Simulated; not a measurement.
**Alloy of Si and Sn (8 of 64 Si sites exchanged), 64 atoms**

Wanted: the relaxed alloy cell and its gap (PBEsol, HSE06 and r²SCAN).

Method: density functional theory, PAW datasets, plane waves.

## 1. Starting point

64 atoms (56 Si, 8 Sn); a = 11.131 Å, b = 11.131 Å, c = 11.131 Å, α = 90.00°, β = 90.00°, γ = 90.00°. All atoms were shaken off their sites by about 0.02 Å along each axis.

The runs, in order: (2) PBEsol cell relaxation at the single k point (½, ½, ½), on 7 threads of Arm Neoverse-V2; (3) HSE06 single point at the Γ point alone, on 7 threads of Arm Neoverse-V2; (4) r²SCAN single point at the Γ point alone, on 7 threads of Arm Neoverse-V2.

## 2. PBEsol relaxation of the cell and the positions

File in.yaml:

```yaml
crystal:
  lattice:
    - [11.131190, 0.000000, 0.000000]
    - [0.000000, 11.131190, 0.000000]
    - [0.000000, 0.000000, 11.131190]
  atoms:
    - { symbol: Si, position: [0.996840, 0.001006, 0.996485] }
    - { symbol: Si, position: [0.000234, 0.000512, 0.498562] }
    - { symbol: Si, position: [0.000167, 0.499545, 0.000097] }
    - { symbol: Si, position: [0.001309, 0.501625, 0.501254] }
    - { symbol: Si, position: [0.493316, 0.999995, 0.999653] }
    - { symbol: Si, position: [0.497138, 0.004100, 0.499761] }
    - { symbol: Si, position: [0.499399, 0.500651, 0.997310] }
    - { symbol: Si, position: [0.500289, 0.497629, 0.498856] }
    - { symbol: Si, position: [0.124651, 0.122795, 0.127967] }
    - { symbol: Si, position: [0.124361, 0.125613, 0.625392] }
    - { symbol: Si, position: [0.125206, 0.625648, 0.125087] }
    - { symbol: Si, position: [0.127042, 0.621090, 0.623962] }
    - { symbol: Si, position: [0.625271, 0.123994, 0.122738] }
    - { symbol: Si, position: [0.623933, 0.124814, 0.626398] }
    - { symbol: Si, position: [0.625593, 0.623786, 0.129307] }
    - { symbol: Si, position: [0.623225, 0.620487, 0.626667] }
    - { symbol: Si, position: [0.249831, 0.248996, 0.996934] }
    - { symbol: Si, position: [0.247162, 0.250857, 0.499745] }
    - { symbol: Si, position: [0.248663, 0.751984, 0.998740] }
    - { symbol: Si, position: [0.248350, 0.750300, 0.499539] }
    - { symbol: Si, position: [0.748449, 0.249557, 0.000654] }
    - { symbol: Si, position: [0.747678, 0.251392, 0.500178] }
    - { symbol: Si, position: [0.751357, 0.749653, 0.000917] }
    - { symbol: Si, position: [0.751554, 0.752049, 0.500666] }
    - { symbol: Si, position: [0.372210, 0.372402, 0.621927] }
    - { symbol: Si, position: [0.375772, 0.877692, 0.128646] }
    - { symbol: Si, position: [0.375848, 0.873845, 0.624168] }
    - { symbol: Si, position: [0.876671, 0.376474, 0.623499] }
    - { symbol: Si, position: [0.877037, 0.871975, 0.122069] }
    - { symbol: Si, position: [0.251304, 0.001329, 0.251537] }
    - { symbol: Si, position: [0.248293, 0.502514, 0.250649] }
    - { symbol: Si, position: [0.249718, 0.499278, 0.750765] }
    - { symbol: Si, position: [0.749653, 0.001477, 0.251195] }
    - { symbol: Si, position: [0.749720, 0.999471, 0.751163] }
    - { symbol: Si, position: [0.752006, 0.500142, 0.247674] }
    - { symbol: Si, position: [0.751203, 0.502187, 0.752285] }
    - { symbol: Si, position: [0.374581, 0.126526, 0.374616] }
    - { symbol: Si, position: [0.375031, 0.125741, 0.874623] }
    - { symbol: Si, position: [0.376221, 0.625107, 0.874882] }
    - { symbol: Si, position: [0.875614, 0.128400, 0.374000] }
    - { symbol: Si, position: [0.874147, 0.124846, 0.875532] }
    - { symbol: Si, position: [0.874275, 0.623938, 0.377731] }
    - { symbol: Si, position: [0.875055, 0.625640, 0.876648] }
    - { symbol: Si, position: [0.998190, 0.247326, 0.250040] }
    - { symbol: Si, position: [0.997019, 0.246693, 0.748403] }
    - { symbol: Si, position: [0.000296, 0.751859, 0.251123] }
    - { symbol: Si, position: [0.998204, 0.747710, 0.748257] }
    - { symbol: Si, position: [0.500236, 0.249568, 0.750368] }
    - { symbol: Si, position: [0.499759, 0.748054, 0.750513] }
    - { symbol: Si, position: [0.122579, 0.374897, 0.377165] }
    - { symbol: Si, position: [0.125550, 0.873438, 0.373604] }
    - { symbol: Si, position: [0.126830, 0.874265, 0.874726] }
    - { symbol: Si, position: [0.625858, 0.374086, 0.377164] }
    - { symbol: Si, position: [0.622867, 0.376748, 0.878862] }
    - { symbol: Si, position: [0.622239, 0.874677, 0.375824] }
    - { symbol: Si, position: [0.622973, 0.875218, 0.878048] }
    - { symbol: Sn, position: [0.374121, 0.376807, 0.124076] }
    - { symbol: Sn, position: [0.877392, 0.372951, 0.125026] }
    - { symbol: Sn, position: [0.875919, 0.876852, 0.623712] }
    - { symbol: Sn, position: [0.247849, 0.001556, 0.750866] }
    - { symbol: Sn, position: [0.374834, 0.622964, 0.373463] }
    - { symbol: Sn, position: [0.499640, 0.250539, 0.248724] }
    - { symbol: Sn, position: [0.499998, 0.750247, 0.249874] }
    - { symbol: Sn, position: [0.126031, 0.376757, 0.876019] }
kpoints:
  mp_grid: { grid: [1, 1, 1], shift: [0.5, 0.5, 0.5] }
hamiltonian:
  xc: pbesol
scf:
  occupations: { method: fermi_dirac, width: 0.01 }
relax:
  f_tol: 0.03
  max_steps: 80
  escape_saddle: false
  adjacent_minimum: "off"
  cell: { fix: [shape] }
output:
  forces: true
  eigenvalues: true
  populations: true
```

The log of this run was not kept. Its report gave:

```tsv
item	value
plane waves	27081
k points	1
bands	232
electrons	336
SCF iterations of the last step	6
free energy (eV)	-82392.2849
E at zero smearing (eV)	-82392.2849
Fermi energy (eV)	6.979
largest force (eV/Å)	0.021 on atom 31
pressure (GPa)	0.00
```

It took 37 s on 7 threads of Arm Neoverse-V2, shared host; peak memory 2.3 GiB.

Step by step (solves on a freshly chosen basis count as rows, and their energies jump a little):

```tsv
accepted step	energy change (eV)	largest force component (eV/Å)	SCF cycles	pressure (GPa)
1	0.000	2.636	7	1.72
2	-5.223	0.557	6	-0.92
3	-5.439	0.507	6	0.76
4	-5.530	0.020	5	-0.01
5	-5.530	0.020	6	0.00
```

Largest shifts, less the median shift:

```tsv
atom	shift (Å)	dx	dy	dz
Si31	0.246	-0.245	-0.011	-0.013
Si26	0.222	-0.105	0.108	-0.163
Si32	0.214	0.142	0.110	-0.116
Si15	0.210	0.123	-0.010	-0.171
Si8	0.203	0.098	-0.066	0.165
Si7	0.200	0.118	0.101	-0.126
Si3	0.199	-0.010	0.198	0.000
Si53	0.199	0.122	0.100	0.120
```

|  | before | after | change |
| --- | --- | --- | --- |
| a (Å) | 11.131 | 11.143 | +0.10 % |
| b (Å) | 11.131 | 11.143 | +0.10 % |
| c (Å) | 11.131 | 11.143 | +0.10 % |
| volume (Å³/atom) | 21.550 | 21.616 | +0.31 % |

Bond lengths by pair after relaxation (within a distance cut, which drops stretched bonds):

```tsv
pair	count	mean (Å)	spread (Å)	least	most
Si–Si	98	2.371	0.022	2.329	2.430
Si–Sn	28	2.551	0.015	2.519	2.582
Sn–Sn	2	2.721	0.007	2.715	2.728
```

At the single k point (½, ½, ½) the filled levels end at 6.323 eV and the empty ones begin at 7.637 eV, a spacing of 1.31 eV.

## 3. HSE06 single point

File in.yaml:

```yaml
crystal:
  lattice:
    - [11.142629, 0.000000, 0.000000]
    - [0.000000, 11.142629, 0.000000]
    - [0.000000, 0.000000, 11.142629]
  atoms:
    - { symbol: Si, position: [0.995242, 0.997294, 0.002845] }
    - { symbol: Si, position: [0.004395, 0.008023, 0.488476] }
    - { symbol: Si, position: [0.998423, 0.515957, 0.000288] }
    - { symbol: Si, position: [0.998196, 0.500200, 0.501828] }
    - { symbol: Si, position: [0.500695, 0.998124, 0.997699] }
    - { symbol: Si, position: [0.501216, 0.999502, 0.503374] }
    - { symbol: Si, position: [0.509128, 0.508339, 0.986225] }
    - { symbol: Si, position: [0.508185, 0.490298, 0.513880] }
    - { symbol: Si, position: [0.123330, 0.117270, 0.128054] }
    - { symbol: Si, position: [0.116919, 0.133970, 0.614599] }
    - { symbol: Si, position: [0.119859, 0.633270, 0.126737] }
    - { symbol: Si, position: [0.125214, 0.625203, 0.626683] }
    - { symbol: Si, position: [0.633442, 0.111975, 0.117304] }
    - { symbol: Si, position: [0.621893, 0.128590, 0.626717] }
    - { symbol: Si, position: [0.635707, 0.621524, 0.114219] }
    - { symbol: Si, position: [0.626518, 0.622656, 0.628814] }
    - { symbol: Si, position: [0.247960, 0.232811, 0.000038] }
    - { symbol: Si, position: [0.249221, 0.253982, 0.500964] }
    - { symbol: Si, position: [0.249486, 0.749395, 0.001457] }
    - { symbol: Si, position: [0.239401, 0.758765, 0.508359] }
    - { symbol: Si, position: [0.743532, 0.242429, 0.990141] }
    - { symbol: Si, position: [0.753405, 0.249926, 0.502709] }
    - { symbol: Si, position: [0.753239, 0.752300, 0.996627] }
    - { symbol: Si, position: [0.743630, 0.743778, 0.495591] }
    - { symbol: Si, position: [0.377429, 0.371698, 0.626593] }
    - { symbol: Si, position: [0.365465, 0.886026, 0.114234] }
    - { symbol: Si, position: [0.383212, 0.867974, 0.619824] }
    - { symbol: Si, position: [0.872587, 0.376076, 0.624157] }
    - { symbol: Si, position: [0.874058, 0.873830, 0.126805] }
    - { symbol: Si, position: [0.247367, 0.997153, 0.250607] }
    - { symbol: Si, position: [0.225391, 0.500086, 0.249706] }
    - { symbol: Si, position: [0.261617, 0.507791, 0.740566] }
    - { symbol: Si, position: [0.755962, 0.999880, 0.249735] }
    - { symbol: Si, position: [0.739344, 0.005639, 0.756969] }
    - { symbol: Si, position: [0.745682, 0.507849, 0.258242] }
    - { symbol: Si, position: [0.752536, 0.499582, 0.749957] }
    - { symbol: Si, position: [0.365842, 0.115085, 0.385640] }
    - { symbol: Si, position: [0.385905, 0.129363, 0.880350] }
    - { symbol: Si, position: [0.378353, 0.631351, 0.871064] }
    - { symbol: Si, position: [0.874665, 0.126350, 0.373219] }
    - { symbol: Si, position: [0.871851, 0.121663, 0.873263] }
    - { symbol: Si, position: [0.874975, 0.626973, 0.375706] }
    - { symbol: Si, position: [0.872613, 0.626105, 0.874179] }
    - { symbol: Si, position: [0.007181, 0.240957, 0.257231] }
    - { symbol: Si, position: [0.987072, 0.243378, 0.740248] }
    - { symbol: Si, position: [0.997449, 0.753151, 0.251981] }
    - { symbol: Si, position: [0.005334, 0.739311, 0.758984] }
    - { symbol: Si, position: [0.499640, 0.252526, 0.750619] }
    - { symbol: Si, position: [0.503478, 0.750047, 0.748239] }
    - { symbol: Si, position: [0.120025, 0.372620, 0.378540] }
    - { symbol: Si, position: [0.123376, 0.876431, 0.373034] }
    - { symbol: Si, position: [0.117260, 0.865838, 0.885136] }
    - { symbol: Si, position: [0.635943, 0.381667, 0.388174] }
    - { symbol: Si, position: [0.626090, 0.374990, 0.868458] }
    - { symbol: Si, position: [0.633274, 0.885372, 0.380142] }
    - { symbol: Si, position: [0.622145, 0.873744, 0.875739] }
    - { symbol: Sn, position: [0.368681, 0.383187, 0.118107] }
    - { symbol: Sn, position: [0.873755, 0.372885, 0.127393] }
    - { symbol: Sn, position: [0.877016, 0.875476, 0.626800] }
    - { symbol: Sn, position: [0.248902, 0.000008, 0.749976] }
    - { symbol: Sn, position: [0.366393, 0.616861, 0.384342] }
    - { symbol: Sn, position: [0.508770, 0.242483, 0.259330] }
    - { symbol: Sn, position: [0.504537, 0.758767, 0.240396] }
    - { symbol: Sn, position: [0.124349, 0.374524, 0.869022] }
kpoints:
  mp_grid: { grid: [1, 1, 1] }
hamiltonian:
  xc: hse06
scf:
  occupations: { method: fermi_dirac, width: 0.01 }
output:
  forces: true
  eigenvalues: true
  populations: true
  eigenstates: { kpoints: [[0, 0, 0]], e_range: [-6.0, 6.0], localisation: true }
```

Only the run's report was kept, not its log:

```tsv
item	value
plane waves	27081
k points	1
bands	232
electrons	336
SCF iterations	20
outer exchange loops	2
free energy (eV)	-83848.9742
E at zero smearing (eV)	-83848.9742
Fermi energy (eV)	6.957
largest force (eV/Å)	0.069 on atom 20
```

It took 3.6 min on 7 threads of Arm Neoverse-V2, shared host; peak memory 5.8 GiB.

At the Γ point alone the filled levels end at 6.460 eV and the empty ones begin at 7.455 eV, a spacing of 0.99 eV.

The states next to the gap (eigenstates.tsv), from the top filled level:

```tsv
level (eV)	spin	filling	atoms sharing it	main element	its share	largest atom
-0.14	both	2.00	59.9	Si	0.85	–
-0.09	both	2.00	59.5	Si	0.83	–
0.00	both	2.00	50.2	Si	0.79	–
0.99	both	0.00	58.8	Si	0.91	–
1.02	both	0.00	60.0	Si	0.89	–
1.12	both	0.00	55.1	Si	0.90	–
1.14	both	0.00	57.1	Si	0.92	–
1.17	both	0.00	59.5	Si	0.91	–
```

The largest force by HSE06 is only 0.07 eV/Å (on Si20), so the positions lie close to this level's own in this cell.

## 4. r²SCAN on the same atoms

Changes to in.yaml since step 3:

```diff
@@ -73,3 +73,3 @@
 hamiltonian:
-  xc: hse06
+  xc: r2scan
 scf:
```

From the report of the run (the log itself wasn't saved):

```tsv
item	value
plane waves	35033
k points	1
bands	232
electrons	336
SCF iterations	7
free energy (eV)	-84086.0692
E at zero smearing (eV)	-84086.0692
Fermi energy (eV)	7.020
largest force (eV/Å)	0.059 on atom 11
```

Run time: 34 s. Hardware: 7 threads of Arm Neoverse-V2, shared host; peak memory 4.7 GiB.

Spacing of the frontier levels at the Γ point alone: 0.59 eV (6.725 to 7.316 eV).

The states next to the gap (eigenstates.tsv), from the top filled level:

```tsv
level (eV)	spin	filling	atoms sharing it	main element	its share	largest atom
-0.13	both	2.00	60.1	Si	0.85	–
-0.08	both	2.00	59.7	Si	0.84	–
0.00	both	2.00	51.2	Si	0.80	–
0.59	both	0.00	58.1	Si	0.91	–
0.62	both	0.00	59.8	Si	0.90	–
0.72	both	0.00	54.2	Si	0.91	–
0.73	both	0.00	56.3	Si	0.92	–
0.77	both	0.00	59.1	Si	0.91	–
```

Forces by r²SCAN reach 0.06 eV/Å at most on these atoms (on Si11).

## 5. Summary of results

| level | time | k points | top filled to lowest empty (eV) |
| --- | --- | --- | --- |
| PBEsol, relaxation | 37 s (7 CPU threads) | (½, ½, ½) | 1.31 |
| HSE06 | 3.6 min (7 CPU threads) | Γ | 0.99 |
| r²SCAN | 34 s (7 CPU threads) | Γ | 0.59 |

| quantity | value |
| --- | --- |
| relaxation | 5 recorded steps, 5.53 eV gained |
| largest shift | 0.25 Å (Si31) |
| relaxed cell | a = 11.143 Å, b = 11.143 Å, c = 11.143 Å, α = 90.00°, β = 90.00°, γ = 90.00° |
| mean bonds | Si–Si 2.371, Si–Sn 2.551, Sn–Sn 2.721 Å |

**What this shows.** Relaxation gains 5.53 eV, with shifts up to 0.25 Å (Si31), while the volume changes by +0.3 %. The mean lengths of the listed bonds run from Si–Si 2.37 Å to Sn–Sn 2.72 Å. At the same k points, r²SCAN gives a spacing 0.40 eV smaller than the 0.99 eV of HSE06. Rows on different k points differ by sampling as well as by level. Exact exchange costs time: HSE06 ran about 6.3 times as long as r²SCAN on the same kind of device. Spin–orbit coupling is left out, which matters for the band edges of the heavier elements here. With one k point the spacing samples only the states that fold onto it, so it can exceed the gap over the zone.
